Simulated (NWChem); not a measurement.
# C₃H₅F; SMILES C=C(C)F

Program: NWChem. The geometry was optimised at PBE-D3(BJ)/def2-SVP. Total energies compare along this basis series because the functional is fixed.

```csv
level,basis functions,energy (Ha),highest occupied level (eV),orbital gap (eV),dipole (D)
B3LYP/cc-pVDZ,81,-217.1572,-6.84,7.29,1.44
B3LYP/aug-cc-pVDZ,137,-217.1765,…,…,…
B3LYP/cc-pVTZ,190,-217.2354,-7.03,7.20,1.53
```

Problem. What belongs in the gaps?

Solution. 
- B3LYP/aug-cc-pVDZ, highest occupied level (eV): -7.09
- B3LYP/aug-cc-pVDZ, orbital gap (eV): 6.77
- B3LYP/aug-cc-pVDZ, dipole (D): 1.61
